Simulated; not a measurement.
# Cl- + IH (HICl−): an exchange reaction of three atoms

How does the energy of Cl- + IH (the system Cl + HI), charge −1 change over two coordinates at once? A grid of runs gives the map.

Program: an electronic-structure code. Level of theory: RKS PBE0-D4/def2-TZVPD. These are calculated values, not measurements.

### 1 The part Cl− alone

File input.yaml:

```yaml
crystal:
  periodic: [false, false, false]
  atoms:
    - { symbol: Cl, position_ang: [0.0, 0.0, 0.0] }
total_charge: -1
basis:
  gaussian: { orbitals: def2-TZVPD }
hamiltonian:
  xc: pbe0
```

Launch:

```bash
$ dft run input.yaml --threads 1 --pin off --max-ram 2560MiB --backend cpu --events-out ev --progress --plain --runs-dir out
```

What it wrote:

```text
Warning: RAYON_NUM_THREADS=1 ignored (pool sized by the plan → 1); use --threads N
Engine: dft, x86_64-unknown-linux-gnu
Functional definition: PBE0
  parameter a = 0.25
  parameter kappa = 0.804
  parameter beta = 0.06672455060314922
  exchange = (1 - a)*pbe_x(kappa = kappa, mu = beta*pi^2/3) + a*exact_x
  correlation = pbe_c(beta = beta)
308 factors; their error is unknown
mean field evaluation 1: about -12518.1457 eV, gradient 3.2e1 eV
mean field evaluation 2: about -12518.0494 eV, gradient 3.7e1 eV
mean field evaluation 4: about -12520.7271 eV, gradient 2.8e-1 eV
mean field evaluation 8: about -12520.7570 eV, gradient 2.2e-4 eV
mean field -12520.75703939 eV, -460.1293343236 hartree, gradient 9.9e-6 eV, S^2 0.000000; 0 other end points of the search recorded, 0 dependent functions left out
reference -12520.75705855 eV, -460.1293350276 hartree; 9, 9 occupied and 37, 37 virtual orbitals, 308 factors
Total energy: -12520.75705855 eV, -460.1293350276 hartree
```

Wall time 0.68 s (1 thread of Intel Xeon at 2.50GHz (Skylake/Cascade Lake), shared host); peak memory 0.08 GiB.

### 2 The part HI alone

File input.yaml:

```yaml
crystal:
  periodic: [false, false, false]
  atoms:
    - { symbol: I, position_ang: [0.0, 0.0, 0.0] }
    - { symbol: H, position_ang: [1.7, 0.0, 0.0] }
basis:
  gaussian: { orbitals: def2-TZVPD }
hamiltonian:
  xc: pbe0
  dispersion: d4
output:
  forces: true
relax:
  f_tol: 0.003
  max_steps: 120
```

Launch:

```bash
$ dft run input.yaml --threads 1 --pin off --max-ram 2560MiB --backend cpu --events-out ev --progress --plain --runs-dir out
```

What it wrote (excerpt; [...] marks lines left out):

```text
Warning: RAYON_NUM_THREADS=1 ignored (pool sized by the plan → 1); use --threads N
[...]
[... 1 set-up line as earlier in the session ...]
[...]
510 factors; their error is unknown
[...]
mean field -8117.57760716 eV, -298.3154747714 hartree, gradient 3.5e-5 eV, S^2 0.000000; 0 other end points of the search recorded, 0 dependent functions left out
[...]
reference -8117.57763140 eV, -298.3154756621 hartree; 13, 13 occupied and 55, 55 virtual orbitals, 510 factors
relax step   1: F+E_penalty+E_count = -8117.58475049 eV  Δ(F+E_penalty+E_count) = +0.000e0 eV  max|allowed force component| = 1.488e0 eV/Å  Δτ_max = 0.0000 Å  (25 SCF iters, accepted)
[...]
relax step   5: F+E_penalty+E_count = -8117.65635269 eV  Δ(F+E_penalty+E_count) = +4.770e-6 eV  max|allowed force component| = 1.505e-2 eV/Å  Δτ_max = 0.0005 Å  (30 SCF iters, rejected (line search))
[...]
relax step   6: F+E_penalty+E_count = -8117.65635828 eV  Δ(F+E_penalty+E_count) = -8.177e-7 eV  max|allowed force component| = 3.504e-6 eV/Å  Δτ_max = 0.0001 Å  (30 SCF iters, accepted)
510 factors; their error is unknown
[...]
mean field -8117.64922899 eV, -298.3181068252 hartree, gradient 9.6e-6 eV, S^2 0.000000; 1 other end points of the search recorded, 0 dependent functions left out
[...]
reference -8117.64925330 eV, -298.3181077184 hartree; 13, 13 occupied and 55, 55 virtual orbitals, 510 factors
Total energy: -8117.65638259 eV, -298.3183697150 hartree
Atom 0 at     0.044970    -0.000000    -0.000000 Å, force    -0.000004    -0.000000    -0.000000 eV/Å
Atom 1 at     1.655030     0.000000     0.000000 Å, force     0.000004     0.000000     0.000000 eV/Å
Dipole moment:     0.095373     0.000000    -0.000000 e Å
```

Run time: 17 s. Hardware: 1 thread of Intel Xeon at 2.50GHz (Skylake/Cascade Lake), shared host; peak memory 0.12 GiB.

The steps of the relaxation:

```csv
step,energy from step 1 (eV),largest force component (eV/Å)
1,0.0000,1.4883
2,-0.0174,1.6469
3,-0.0711,0.1441
4,-0.0716,0.0057
5,-0.0716,0.0151
6,-0.0716,0.0000
```

The bond:

```csv
bond,before (Å),after (Å),change (Å)
I1–H2,1.700,1.610,-0.090
```

### 3 Setting up the map

The axes are (1) distance Cl1–I2: 10 values from 1.928 to 3.528 Å; (2) distance I2–H3: 10 values from 1.360 to 2.960 Å.

Nothing else is relaxed (the angle Cl1–I2–H3 is fixed at 90 degrees). Energies count from Cl with charge -1 far from the relaxed IH (each part in its own basis). Points are written as (first, second).

Of the runs on the grid, 3 are shown in the steps below; the others differ only in the two coordinates.

### 4 Grid point (3.528 Å, 1.586 Å)

File input.yaml:

```yaml
crystal:
  periodic: [false, false, false]
  atoms:
    - { symbol: Cl, position_ang: [-3.528, 0.0, 0.0] }
    - { symbol: I, position_ang: [0.0, 0.0, 0.0] }
    - { symbol: H, position_ang: [0.0, 1.586, 0.0] }
total_charge: -1
basis:
  gaussian: { orbitals: def2-TZVPD }
hamiltonian:
  xc: pbe0
  dispersion: d4
output:
  forces: true
```

Launch:

```bash
$ dft run input.yaml --threads 1 --pin off --max-ram 2560MiB --backend cpu --events-out ev --progress --plain --runs-dir out
```

What it wrote (excerpt; [...] marks lines left out):

```text
Warning: RAYON_NUM_THREADS=1 ignored (pool sized by the plan → 1); use --threads N
[...]
[... 1 set-up line as earlier in the session ...]
[...]
818 factors; their error is unknown
[...]
mean field -20638.41654367 eV, -758.4478187587 hartree, gradient 3.9e-5 eV, S^2 0.000000; 0 other end points of the search recorded, 0 dependent functions left out
[...]
reference -20638.41658079 eV, -758.4478201227 hartree; 22, 22 occupied and 92, 92 virtual orbitals, 818 factors
Total energy: -20638.45970074 eV, -758.4494047518 hartree
Atom 0 at    -3.528000     0.000000     0.000000 Å, force    -0.169253     0.024000    -0.000000 eV/Å
Atom 1 at     0.000000     0.000000     0.000000 Å, force     0.222641    -0.480995    -0.000000 eV/Å
Atom 2 at     0.000000     1.586000     0.000000 Å, force    -0.053388     0.456995    -0.000000 eV/Å
Dipole moment:     2.262403     0.086660     0.000000 e Å
```

Wall time 7 s (1 thread of Intel Xeon at 2.50GHz (Skylake/Cascade Lake), shared host); peak memory 0.19 GiB.

Energy on the map's scale: −4.5 kJ/mol.

### 5 Grid point (3.301 Å, 1.744 Å)

File input.yaml:

```yaml
crystal:
  periodic: [false, false, false]
  atoms:
    - { symbol: Cl, position_ang: [-3.301, 0.0, 0.0] }
    - { symbol: I, position_ang: [0.0, 0.0, 0.0] }
    - { symbol: H, position_ang: [0.0, 1.744, 0.0] }
total_charge: -1
basis:
  gaussian: { orbitals: def2-TZVPD }
hamiltonian:
  xc: pbe0
  dispersion: d4
output:
  forces: true
```

Launch:

```bash
$ dft run input.yaml --threads 1 --pin off --max-ram 2560MiB --backend cpu --events-out ev --progress --plain --runs-dir out
```

What it wrote (excerpt; [...] marks lines left out):

```text
Warning: RAYON_NUM_THREADS=1 ignored (pool sized by the plan → 1); use --threads N
[...]
[... 1 set-up line as earlier in the session ...]
[...]
818 factors; their error is unknown
[...]
mean field -20638.19530026 eV, -758.4396882135 hartree, gradient 1.2e-5 eV, S^2 0.000000; 0 other end points of the search recorded, 0 dependent functions left out
[...]
reference -20638.19533774 eV, -758.4396895906 hartree; 22, 22 occupied and 92, 92 virtual orbitals, 818 factors
Total energy: -20638.24164720 eV, -758.4413914320 hartree
Atom 0 at    -3.301000     0.000000     0.000000 Å, force    -0.445072     0.017414     0.000000 eV/Å
Atom 1 at     0.000000     0.000000     0.000000 Å, force     0.478033     2.046838    -0.000000 eV/Å
Atom 2 at     0.000000     1.744000     0.000000 Å, force    -0.032961    -2.064252     0.000000 eV/Å
Dipole moment:     2.023139     0.077987    -0.000000 e Å
```

Wall time 7.5 s (1 thread of Intel Xeon at 2.50GHz (Skylake/Cascade Lake), shared host); peak memory 0.2 GiB.

Energy on the map's scale: 17 kJ/mol.

### 6 Grid point (2.872 Å, 1.452 Å)

File input.yaml:

```yaml
crystal:
  periodic: [false, false, false]
  atoms:
    - { symbol: Cl, position_ang: [-2.872, 0.0, 0.0] }
    - { symbol: I, position_ang: [0.0, 0.0, 0.0] }
    - { symbol: H, position_ang: [0.0, 1.452, 0.0] }
total_charge: -1
basis:
  gaussian: { orbitals: def2-TZVPD }
hamiltonian:
  xc: pbe0
  dispersion: d4
output:
  forces: true
```

Launch:

```bash
$ dft run input.yaml --threads 1 --pin off --max-ram 2560MiB --backend cpu --events-out ev --progress --plain --runs-dir out
```

What it wrote (excerpt; [...] marks lines left out):

```text
Warning: RAYON_NUM_THREADS=1 ignored (pool sized by the plan → 1); use --threads N
[...]
[... 1 set-up line as earlier in the session ...]
[...]
818 factors; their error is unknown
[...]
mean field -20637.61113686 eV, -758.4182206044 hartree, gradient 3.4e-5 eV, S^2 0.000000; 0 other end points of the search recorded, 0 dependent functions left out
[...]
reference -20637.61117361 eV, -758.4182219548 hartree; 22, 22 occupied and 92, 92 virtual orbitals, 818 factors
Total energy: -20637.66297070 eV, -758.4201254630 hartree
Atom 0 at    -2.872000     0.000000     0.000000 Å, force    -1.805117     0.079597     0.000000 eV/Å
Atom 1 at     0.000000     0.000000     0.000000 Å, force     1.962558    -4.608067    -0.000000 eV/Å
Atom 2 at     0.000000     1.452000     0.000000 Å, force    -0.157441     4.528470     0.000000 eV/Å
Dipole moment:     1.505189     0.068688     0.000000 e Å
```

Run time: 7.7 s. Hardware: 1 thread of Intel Xeon at 2.50GHz (Skylake/Cascade Lake), shared host; peak memory 0.2 GiB.

On the map this point reads 72 kJ/mol.

### 7 All points together

100 points were computed. Energies in kJ/mol, from Cl with charge -1 far from the relaxed IH (each part in its own basis):

| distance I2–H3 (Å) ↓, distance Cl1–I2 (Å) → | 1.928 | 2.020 | 2.154 | 2.312 | 2.486 | 2.673 | 2.872 | 3.082 | 3.301 | 3.528 |
| --- | --- | --- | --- | --- | --- | --- | --- | --- | --- | --- |
| 2.960 | 590 | 482 | 394 | 345 | 325 | 321 | 322 | 324 | 326 | 326 |
| 2.733 | 595 | 487 | 398 | 348 | 323 | 312 | 306 | 299 | 293 | 289 |
| 2.514 | 605 | 497 | 406 | 350 | 317 | 294 | 274 | 259 | 248 | 242 |
| 2.304 | 622 | 512 | 416 | 350 | 302 | 260 | 225 | 202 | 189 | 183 |
| 2.105 | 645 | 532 | 425 | 341 | 269 | 208 | 164 | 138 | 125 | 118 |
| 1.918 | 672 | 550 | 426 | 316 | 221 | 150 | 104 | 77 | 63 | 56 |
| 1.744 | 698 | 564 | 418 | 285 | 179 | 105 | 58 | 31 | 17 | 10 |
| 1.586 | 731 | 584 | 419 | 275 | 165 | 90 | 43 | 16 | 2 | −4 |
| 1.452 | 786 | 629 | 454 | 305 | 195 | 119 | 72 | 46 | 32 | 25 |
| 1.360 | 856 | 694 | 515 | 365 | 254 | 178 | 132 | 105 | 91 | 85 |

The largest force on an atom (eV/Å) at each point:

| distance I2–H3 (Å) ↓, distance Cl1–I2 (Å) → | 1.928 | 2.020 | 2.154 | 2.312 | 2.486 | 2.673 | 2.872 | 3.082 | 3.301 | 3.528 |
| --- | --- | --- | --- | --- | --- | --- | --- | --- | --- | --- |
| 2.960 | 15.4 | 9.7 | 5.0 | 2.4 | 1.0 | 0.4 | 1.0 | 1.3 | 1.5 | 1.6 |
| 2.733 | 15.4 | 9.9 | 5.3 | 2.7 | 1.5 | 0.9 | 1.2 | 1.9 | 2.1 | 2.1 |
| 2.514 | 15.6 | 10.2 | 5.8 | 3.4 | 2.2 | 1.9 | 2.1 | 2.4 | 2.7 | 2.7 |
| 2.304 | 16.0 | 10.8 | 6.6 | 4.4 | 3.5 | 3.2 | 3.2 | 3.2 | 3.3 | 3.3 |
| 2.105 | 16.7 | 11.8 | 7.9 | 5.9 | 5.0 | 4.3 | 3.8 | 3.6 | 3.5 | 3.5 |
| 1.918 | 17.7 | 13.2 | 9.6 | 7.5 | 5.9 | 4.4 | 3.7 | 3.4 | 3.3 | 3.2 |
| 1.744 | 19.1 | 14.8 | 11.2 | 8.3 | 5.7 | 3.8 | 2.8 | 2.3 | 2.1 | 2.1 |
| 1.586 | 20.5 | 16.2 | 12.1 | 8.5 | 5.6 | 3.4 | 2.0 | 1.1 | 0.7 | 0.5 |
| 1.452 | 22.1 | 17.7 | 13.4 | 9.8 | 7.3 | 5.8 | 5.0 | 4.7 | 4.6 | 4.6 |
| 1.360 | 24.0 | 19.8 | 15.8 | 12.8 | 10.8 | 9.8 | 9.4 | 9.3 | 9.2 | 9.2 |

### 8 Results

| quantity | value |
| --- | --- |
| lowest point | (3.528 Å, 1.586 Å), −4.5 kJ/mol |
| highest computed point | (1.928 Å, 1.360 Å), 861 kJ/mol above the lowest |
| largest force on an atom (eV/Å) | 0.4 at (2.673 Å, 2.960 Å) to 24.0 at (1.928 Å, 1.360 Å); 0.5 at the lowest point |
| time for the whole task | 17 min on 1 thread, shared host |

In words: The lowest computed point is at (3.528 Å, 1.586 Å), −4.5 kJ/mol from Cl with charge -1 far from the relaxed IH (each part in its own basis). It lies at the edge of the scanned range, so the true minimum may lie outside. The highest computed point, (1.928 Å, 1.360 Å), lies 861 kJ/mol above the lowest. The reference is spin-restricted, so regions with a bond pulled apart lie too high.
